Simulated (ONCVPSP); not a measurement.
# Pseudopotential generation for lutetium: ONCV, LDA (Perdew-Wang 92)

Task: generate the file, and judge it by its errors in other configurations, its logarithmic derivatives, its ghosts and its cutoff.

Program: ONCVPSP 4.0.1.1 (patched build). Reference atom: LDA (Perdew-Wang 92), scalar-relativistic, spherical and spin-unpolarised. All values are calculated.

## (1) The atom and the settings

Typed settings, in words:

```json
{
 "element": "lutetium (Lu, Z = 71)",
 "type": "optimised norm-conserving Vanderbilt (ONCV)",
 "frozen core": "[Kr] 4d10",
 "valence charge": "25",
 "reference configuration": "4f14 5s2 5p6 5d1 6s2",
 "partial waves": "5s+6s: rc 2.30 bohr, ncon 5, nbas 9, qcut 6 1/bohr, 3 projectors, debl 2.2 Ha; 5p: rc 2.00 bohr, ncon 4, nbas 9, qcut 6 1/bohr, 1 projector; 5d: rc 3.05 bohr, ncon 4, nbas 9, qcut 4.3 1/bohr, 2 projectors, debl 1.5 Ha; 4f: rc 0.70 bohr, ncon 4, nbas 9, qcut 29.4 1/bohr, 2 projectors, debl 3.5 Ha",
 "local potential": "polynomial inside 0.70 bohr (lpopt 5, dvloc0 0 Ha)",
 "core correction": "not asked for"
}
```

The outer shells as boxes (Hund's rule for the drawing; the calculation is spin-unpolarised):

```
[Kr] core
4d [↑↓][↑↓][↑↓][↑↓][↑↓]
4f [↑↓][↑↓][↑↓][↑↓][↑↓][↑↓][↑↓]
5s [↑↓]
5p [↑↓][↑↓][↑↓]
5d [↑ ][  ][  ][  ][  ]
6s [↑↓]
```

An earlier all-electron run gives the scale for the radii.

All-electron outer shells of the reference configuration (LDA (PZ), scalar-relativistic, ld1.x):

```csv
shell,level (eV),outermost node (bohr),outermost maximum (bohr)
4d,-191.71,0.23,0.48
5s,-61.19,0.57,1.04
5p,-31.78,0.61,1.19
4f,-9.81,–,0.47
6s,-4.81,1.41,3.00
5d,-1.92,0.68,1.84
6p,-1.40,1.73,4.32
```

## (2) The generation run

Lu.dat reads:

```
# ATOM AND REFERENCE CONFIGURATION
# atsym  z   nc   nv     iexc    psfile
  Lu 71.00    9    5  -001012      upf
#
#   n    l    f
    1    0    2.00
    2    0    2.00
    2    1    6.00
    3    0    2.00
    3    1    6.00
    3    2   10.00
    4    0    2.00
    4    1    6.00
    4    2   10.00
    4    3   14.00
    5    0    2.00
    5    1    6.00
    5    2    1.00
    6    0    2.00
#
# PSEUDOPOTENTIAL AND OPTIMIZATION
# lmax
    3
#
#   l,   rc,      ep,       ncon, nbas, qcut
    0    2.30    0.00    5    9    6.00
    1    2.00    0.00    4    9    6.00
    2    3.05    0.00    4    9    4.30
    3    0.70    0.00    4    9   29.40
#
# LOCAL POTENTIAL
# lloc, lpopt,  rc(5),   dvloc0
    4    5    0.70    0.00
#
# VANDERBILT-KLEINMAN-BYLANDER PROJECTORs
# l, nproj, debl
    0    3    2.20
    1    1    1.10
    2    2    1.50
    3    2    3.50
#
# MODEL CORE CHARGE
# icmod, fcfact, rcfact
    0    0.00    0.00
#
# LOG DERIVATIVE ANALYSIS
# epsh1, epsh2, depsh
   -4.00    5.00    0.02
#
# OUTPUT GRID
# rlmax, drl
    6.00    0.01
#
# TEST CONFIGURATIONS
# ncnf
    4
# nvcnf
#   n    l    f
    5
    4    3   14.00
    5    0    2.00
    5    1    6.00
    5    2    1.00
    6    0    1.00
#
    5
    4    3   14.00
    5    0    2.00
    5    1    6.00
    5    2    1.00
    6    0    0.00
#
    5
    4    3   14.00
    5    0    2.00
    5    1    6.00
    5    2    0.00
    6    0    0.00
#
    5
    4    3   14.00
    5    0    2.00
    5    1    6.00
    5    2    1.00
    6    0    1.50
#
```

Launch:

```sh
oncvpsp.x < Lu.dat > Lu.out
```

Output in Lu.out (without the consistency checks and plot data):

```text
ONCVPSP  (Optimized Norm-Conservinng Vanderbilt PSeudopotential)
scalar-relativistic version 4.0.1.1, modified

#   n    l    f        energy (Ha)
    1    0    2.00    -2.3222440E+03
    2    0    2.00    -3.9534229E+02
    2    1    6.00    -3.4792501E+02
    3    0    2.00    -8.9572472E+01
    3    1    6.00    -7.5345648E+01
    3    2   10.00    -5.8237696E+01
    4    0    2.00    -1.7807211E+01
    4    1    6.00    -1.3136714E+01
    4    2   10.00    -7.0452160E+00
    4    3   14.00    -3.6053176E-01
    5    0    2.00    -2.2489255E+00
    5    1    6.00    -1.1681500E+00
    5    2    1.00    -7.0436066E-02
    6    0    2.00    -1.7645374E-01

Reference configufation results
  iterations    35
  all-electron total energy (Ha)   -1.45545224D+04

Begin loop to  construct optimized pseudo wave functions
and semi-local pseudopoentials for all angular momenta

   Wellstate for l =  0  n =  8
     eigenvalue =   2.0235
     asymptotic potential =   2.5235
     half-point radius =  4.5215

Calculating optimized projector #   1

 for l=   0

    Fraction of norm inside rc  0.988924
    Optimizing pswf for qcut=   6.01 a_B^-1,  ecut=  18.04 Ha
    Residual kinetic energy error=  1.65D-06 Ha

    Energy error per electron        Cutoff
         Ha          eV             Ha
         0.01000     0.27211        5.49
         0.00100     0.02721       11.38
         0.00010     0.00272       14.20
         0.00001     0.00027       16.43

Calculating optimized projector #   2

 for l=   0

    Fraction of norm inside rc  0.131898
    Optimizing pswf for qcut=   6.01 a_B^-1,  ecut=  18.04 Ha
    Residual kinetic energy error=  2.47D-06 Ha

    Energy error per electron        Cutoff
         Ha          eV             Ha
         0.01000     0.27211        3.42
         0.00100     0.02721       10.53
         0.00010     0.00272       14.01
         0.00001     0.00027       16.60

Calculating optimized projector #   3

 for l=   0

    Fraction of norm inside rc  0.140497
    Optimizing pswf for qcut=   6.01 a_B^-1,  ecut=  18.04 Ha
    Residual kinetic energy error=  4.07D-05 Ha

    Energy error per electron        Cutoff
         Ha          eV             Ha
         0.01000     0.27211        9.55
         0.00100     0.02721       14.07
         0.00010     0.00272       16.99
         0.00001     0.00027       25.75

Calculating optimized projector #   1

 for l=   1

    Fraction of norm inside rc  0.886473
    Optimizing pswf for qcut=   6.00 a_B^-1,  ecut=  17.99 Ha
    Residual kinetic energy error=  2.49D-06 Ha

    Energy error per electron        Cutoff
         Ha          eV             Ha
         0.01000     0.27211        7.19
         0.00100     0.02721        9.22
         0.00010     0.00272       10.95
         0.00001     0.00027       13.40

   Wellstate for l =  2  n =  7
     eigenvalue =   1.4296
     asymptotic potential =   1.9296
     half-point radius =  4.9428

Calculating optimized projector #   1

 for l=   2

    Fraction of norm inside rc  0.640364
    Optimizing pswf for qcut=   4.30 a_B^-1,  ecut=   9.25 Ha
    Residual kinetic energy error=  1.82D-05 Ha

    Energy error per electron        Cutoff
         Ha          eV             Ha
         0.01000     0.27211        5.42
         0.00100     0.02721        7.02
         0.00010     0.00272        8.51
         0.00001     0.00027       11.58

Calculating optimized projector #   2

 for l=   2

    Fraction of norm inside rc  0.315909
    Optimizing pswf for qcut=   4.30 a_B^-1,  ecut=   9.25 Ha
    Residual kinetic energy error=  6.04D-04 Ha

    Energy error per electron        Cutoff
         Ha          eV             Ha
         0.01000     0.27211        7.19
         0.00100     0.02721        9.06
         0.00010     0.00272       18.36
         0.00001     0.00027       40.22

   Wellstate for l =  3  n =  6
     eigenvalue =   3.1395
     asymptotic potential =   3.6395
     half-point radius =  2.8618

Calculating optimized projector #   1

 for l=   3

    Fraction of norm inside rc  0.588336
    Optimizing pswf for qcut=  29.42 a_B^-1,  ecut= 432.90 Ha
    Residual kinetic energy error=  5.00D-06 Ha

    Energy error per electron        Cutoff
         Ha          eV             Ha
         0.01000     0.27211      267.90
         0.00100     0.02721      312.31
         0.00010     0.00272      350.20
         0.00001     0.00027      388.46

Calculating optimized projector #   2

 for l=   3

    Fraction of norm inside rc  0.036868
    Optimizing pswf for qcut=  29.42 a_B^-1,  ecut= 432.90 Ha
    Residual kinetic energy error=  6.05D-09 Ha

    Energy error per electron        Cutoff
         Ha          eV             Ha
         0.01000     0.27211      220.56
         0.00100     0.02721      275.47
         0.00010     0.00272      319.91
         0.00001     0.00027      356.26

Construct Vanderbilt / Kleinmman-Bylander projectors

B matrix Hermiticity error, ll=   0
   1   2    2.1388E-04
   1   3    5.1608E-04
   2   3   -1.0277E-04

  Orthonormal projector coefficients  3.1699E+01  3.5748E+00  5.1716E-01

B matrix Hermiticity error, ll=   2
   1   2   -7.6548E-05

  Orthonormal projector coefficients  8.7451E+00 -6.8896E-01

B matrix Hermiticity error, ll=   3
   1   2   -9.0646E-04

  Orthonormal projector coefficients -5.4205E+01 -1.1528E+01

Pseudoatom total energy -275.652934

Diagnostic tests using Vanderbilt-Kleinman-Bylander pseudopotentials
  1 or more projectors used as specified by nproj input data

   l    rcore       rmatch      e in        delta e   norm test  slope test

   0   2.3079411   2.3780152  -2.2489255   0.0000013   1.0001887   1.0001713
   0   2.3079411   2.3780152  -0.1764537   0.0000006   1.0000215   1.0000164
   0   2.3079411   2.3780152   2.0235463   0.0000045   1.0002458   1.0002458

   1   2.0112737   2.0723403  -1.1681500  -0.0000015   0.9999970   1.0000016

   2   3.0572420   3.1500665  -0.0704361  -0.0000002   1.0000241   1.0000229
run_diag: lschvkbbe ERROR   2   4   2  60  1.42956393E+00  1.42875341E+00
   2   3.0572420   3.1500665   1.4295639  -0.0008105   0.0469369   0.0470646

   3   0.7018213   0.7231301  -0.3605318   0.0002776   1.0004843   1.0002522
   3   0.7018213   0.7231301   3.1394682  -0.0001803   1.0010742   1.0010742

 Testing for bound ghosts
   n   l    E NL Schr. Eq   E Basis Diag.   E Cutoff

       0                      -13.359485     84.65  WARNING - GHOST(-)
   1   0       -2.248924       -2.248910     84.65
   2   0       -0.176453       -0.164162     84.65

       1                       -7.422316     75.11  WARNING - GHOST(-)
   2   1       -1.168151       -1.168141     75.11

   3   2       -0.070436       -0.069249     47.39

   4   3       -0.360254       -0.320080   1001.02

 Testing for highly-localized positive-energy ghosts
       l    <radius>/rc     E Basis Diag.   E Cutoff

       2        0.178976        1.441125     47.39  WARNING - GHOST(+)

Test configuration 0

   n   l     f        eae           eps        diff
   1   0  2.0000-2322.24401022
   2   0  2.0000 -395.34228848
   2   1  6.0000 -347.92501309
   3   0  2.0000  -89.57247164
   3   1  6.0000  -75.34564769
   3   2 10.0000  -58.23769575
   4   0  2.0000  -17.80721084
   4   1  6.0000  -13.13671423
   4   2 10.0000   -7.04521596
   4   3 14.0000   -0.36053176   -0.36025418    2.78D-04
   5   0  2.0000   -2.24892546   -2.24892415    1.32D-06
   5   1  6.0000   -1.16815000   -1.16815147   -1.47D-06
   5   2  1.0000   -0.07043607   -0.07043630   -2.34D-07
   6   0  2.0000   -0.17645374   -0.17645312    6.17D-07

    Total energies and differences
      AE_ref= -1.45545224D+04  AE_tst= -1.45545224D+04  dif=  0.00D+00
      PS_ref= -2.75652934D+02  PS_tst= -2.75652934D+02  dif=  1.00D-11
      PSP excitation error= -1.00D-11

Test configuration 1

   n   l     f        eae           eps        diff
   1   0  2.0000-2322.49614261
   2   0  2.0000 -395.59307610
   2   1  6.0000 -348.17588186
   3   0  2.0000  -89.82281285
   3   1  6.0000  -75.59599748
   3   2 10.0000  -58.48803200
   4   0  2.0000  -18.05772098
   4   1  6.0000  -13.38727143
   4   2 10.0000   -7.29579074
   4   3 14.0000   -0.61103807   -0.61258378   -1.55D-03
   5   0  2.0000   -2.49978244   -2.50061715   -8.35D-04
   5   1  6.0000   -1.41861509   -1.41908752   -4.72D-04
   5   2  1.0000   -0.29946082   -0.29953776   -7.69D-05
   6   0  1.0000   -0.38539707   -0.38543470   -3.76D-05

    Total energies and differences
      AE_ref= -1.45545224D+04  AE_tst= -1.45542440D+04  dif=  2.78D-01
      PS_ref= -2.75652934D+02  PS_tst= -2.75374469D+02  dif=  2.78D-01
      PSP excitation error= -8.18D-05

Test configuration 2

   n   l     f        eae           eps        diff
   1   0  2.0000-2322.79349022
   2   0  2.0000 -395.88840786
   2   1  6.0000 -348.47135001
   3   0  2.0000  -90.11703373
   3   1  6.0000  -75.89023649
   3   2 10.0000  -58.78231465
   4   0  2.0000  -18.35232717
   4   1  6.0000  -13.68200396
   4   2 10.0000   -7.59062942
   4   3 14.0000   -0.90571915   -0.90957061   -3.85D-03
   5   0  2.0000   -2.79517797   -2.79689988   -1.72D-03
   5   1  6.0000   -1.71226455   -1.71329251   -1.03D-03
   5   2  1.0000   -0.56362515   -0.56368702   -6.19D-05

    Total energies and differences
      AE_ref= -1.45545224D+04  AE_tst= -1.45537455D+04  dif=  7.77D-01
      PS_ref= -2.75652934D+02  PS_tst= -2.74875682D+02  dif=  7.77D-01
      PSP excitation error= -3.38D-04

Test configuration 3

psatom: WARNING lschvkbb convergence error n,l,iter=   3   2   3
ea(ii),et,emin,emax -7.043630E-02 -7.747993E-02 -7.747993E-02 -7.747993E-02
run_config: WARNING for fully non-local PS atom, stg. 1
 WARNING no output for configuration 4

Test configuration 4

   n   l     f        eae           eps        diff
   1   0  2.0000-2322.36327592
   2   0  2.0000 -395.46095169
   2   1  6.0000 -348.04371048
   3   0  2.0000  -89.69099622
   3   1  6.0000  -75.46417535
   3   2 10.0000  -58.35620851
   4   0  2.0000  -17.92579231
   4   1  6.0000  -13.25530891
   4   2 10.0000   -7.16380730
   4   3 14.0000   -0.47909770   -0.47969959   -6.02D-04
   5   0  2.0000   -2.36761687   -2.36804097   -4.24D-04
   5   1  6.0000   -1.28680886   -1.28704207   -2.33D-04
   5   2  1.0000   -0.17934104   -0.17938644   -4.54D-05
   6   0  1.5000   -0.27722387   -0.27723029   -6.42D-06

    Total energies and differences
      AE_ref= -1.45545224D+04  AE_tst= -1.45544094D+04  dif=  1.13D-01
      PS_ref= -2.75652934D+02  PS_tst= -2.75539880D+02  dif=  1.13D-01
      PSP excitation error= -2.58D-05
```

Wall time 9.6 s (1 thread of Neoverse-N1, shared host).

All-electron and pseudo partial waves u(r) = r·R(r), from the program's wave files:

| r (bohr) | 4f AE | 4f PS |
| --- | --- | --- |
| 0.152 | 0.3493 | 0.1719 |
| 0.305 | 0.9897 | 0.9873 |
| 0.458 | 1.1908 | 1.2354 |
| 0.610 | 1.1132 | 1.1134 |
| 0.762 | 0.9528 | 0.9524 |
| 0.915 | 0.7877 | 0.7873 |
| 1.068 | 0.6433 | 0.6430 |
| 1.220 | 0.5244 | 0.5242 |
| 1.372 | 0.4281 | 0.4279 |
| 1.525 | 0.3501 | 0.3500 |
| 1.678 | 0.2875 | 0.2874 |
| 1.830 | 0.2375 | 0.2374 |
| 1.982 | 0.1970 | 0.1969 |
| 2.135 | 0.1639 | 0.1639 |
| 2.288 | 0.1370 | 0.1369 |
| 2.440 | 0.1150 | 0.1150 |
| 2.592 | 0.0969 | 0.0969 |
| 2.745 | 0.0819 | 0.0819 |
| 2.898 | 0.0694 | 0.0694 |
| 3.050 | 0.0590 | 0.0590 |
| 3.202 | 0.0503 | 0.0503 |
| 3.355 | 0.0430 | 0.0430 |
| 3.508 | 0.0367 | 0.0367 |
| 3.660 | 0.0315 | 0.0315 |
| 3.812 | 0.0271 | 0.0271 |
| 3.965 | 0.0233 | 0.0233 |

## (3) The configuration tests of the same run

1 test gave no usable energy difference (4f14 5s2 5p6 5d0 6s0).

Energies count from the reference configuration 4f14 5s2 5p6 5d1 6s2; the error is all-electron less pseudo.

```csv
valence configuration,charge,ΔE all-electron (eV),error AE − PS (meV)
4f14 5s2 5p6 5d1 6s1,+1,7.575,-2.2
4f14 5s2 5p6 5d1 6s0,+2,21.141,-9.2
4f14 5s2 5p6 5d1 6s1.5,+0.5,3.076,-0.7
```

## (4) Logarithmic derivatives

Taken from the files of the generation run. The phase is arctan(r·R′/R) of the radial function R, unwrapped, with energies in Ha. A pole is an energy at which the radial function vanishes at the test radius. The pseudo phase is shifted by a multiple of π to meet the all-electron one at the reference energy. Levels narrower than the energy grid can be missing from the poles. The last column is the largest difference on the grid between −0.5 and +0.5 Ha.

| channel | radius (bohr) | reference (Ha) | poles AE | poles PS | window around the reference with phases within 0.05 rad (Ha) | largest difference near zero (rad) |
| --- | --- | --- | --- | --- | --- | --- |
| s | 2.34 | -0.18 | -2.18, 2.39 | -2.18, 2.39 | the whole range | 0.000 |
| p | 2.04 | -1.17 | -0.71 | -0.71, 4.48 | below 0.7 | 0.019 |
| d | 3.09 | -0.07 | 0.19, 2.40 | 0.19, 1.44, 2.43 | below 1.4 | 0.001 |
| f | 0.71 | -0.36 | 4.98 | 4.98 | the whole range | 0.000 |

Phases (rad) along the scan:

| E (Ha) | p AE | p PS | d AE | d PS |
| --- | --- | --- | --- | --- |
| -3.98 | 1.320 | 1.319 | 1.441 | 1.441 |
| -3.50 | 1.287 | 1.287 | 1.431 | 1.431 |
| -3.02 | 1.237 | 1.236 | 1.418 | 1.418 |
| -2.54 | 1.147 | 1.146 | 1.401 | 1.401 |
| -2.06 | 0.921 | 0.917 | 1.378 | 1.378 |
| -1.58 | -0.183 | -0.191 | 1.343 | 1.343 |
| -1.10 | -1.347 | -1.347 | 1.279 | 1.280 |
| -0.62 | -1.603 | -1.605 | 1.106 | 1.107 |
| -0.14 | -1.734 | -1.740 | -0.705 | -0.705 |
| 0.34 | -1.859 | -1.878 | -1.704 | -1.704 |
| 0.82 | -2.050 | -2.111 | -2.441 | -2.441 |
| 1.30 | -2.490 | -2.747 | -4.321 | -4.322 |
| 1.78 | -3.493 | -3.857 | -4.591 | -7.731 |
| 2.26 | -4.153 | -4.315 | -4.691 | -7.828 |
| 2.74 | -4.396 | -4.489 | -4.766 | -7.896 |
| 3.22 | -4.512 | -4.581 | -4.868 | -7.972 |
| 3.70 | -4.581 | -4.641 | -5.244 | -8.119 |
| 4.18 | -4.629 | -4.687 | -7.389 | -8.948 |
| 4.66 | -4.665 | -4.727 | -7.697 | -10.601 |

## (5) Convergence and ghost test

From the same output: the cutoffs (Ha) at which the residual kinetic energy of the hardest occupied pseudo-wave falls to 1 and 0.1 mHa per electron are 312 Ha and 350 Ha.

The program's own ghost test: GHOST(-) flagged for s at -363.5 eV, p at -202.0 eV; GHOST(+) flagged for d at 39.2 eV.

Cutoff (Ha) at which the first wave of each channel reaches a given error (Ha per electron):

| error | s | p | d | f |
| --- | --- | --- | --- | --- |
| 1.0e-02 | 5.5 | 7.2 | 5.4 | 267.9 |
| 3.2e-03 | 9.5 | 8.3 | 6.3 | 290.4 |
| 1.0e-03 | 11.4 | 9.2 | 7.0 | 312.3 |
| 3.2e-04 | 13.0 | 10.2 | 7.7 | 332.2 |
| 1.0e-04 | 14.2 | 11.0 | 8.5 | 350.2 |
| 3.2e-05 | 15.4 | 11.8 | 9.4 | 368.2 |
| 1.0e-05 | 16.4 | 13.4 | 11.6 | 388.5 |

## (6) Summary of results

| quantity | value |
| --- | --- |
| cutoffs for 1 and 0.1 mHa per electron, occupied waves | 312 Ha and 350 Ha |
| bound ghosts | s at -363.53 eV, p at -201.97 eV |
| GHOST(+) flags | d at 39 eV |
| largest test error (AE − PS) | -9.2 meV, for 4f14 5s2 5p6 5d1 6s0 (1 test unsolved) |
| largest phase difference near zero energy, channels read | 0.019 rad |

A bound ghost (s, p) makes it unfit for use: electrons can fall into a state that the atom doesn't have. The worst unpolarised test, 4f14 5s2 5p6 5d1 6s0, is off by 9.2 meV on 21.1 eV; by total energies transferability rates as good where solved. Atomic tests can pass in spite of a ghost, since they solve only for the levels asked. Of the tests 1 gave no usable energy difference, which is a warning in itself. It counts as very hard, with 312 Ha needed at the looser tolerance. At the looser tolerance the 4f wave is the slowest; 5s needs 11 Ha. Near zero energy the phases of the channels with partial waves agree within 0.019 rad. The program also flags highly localised states, GHOST(+) (d).
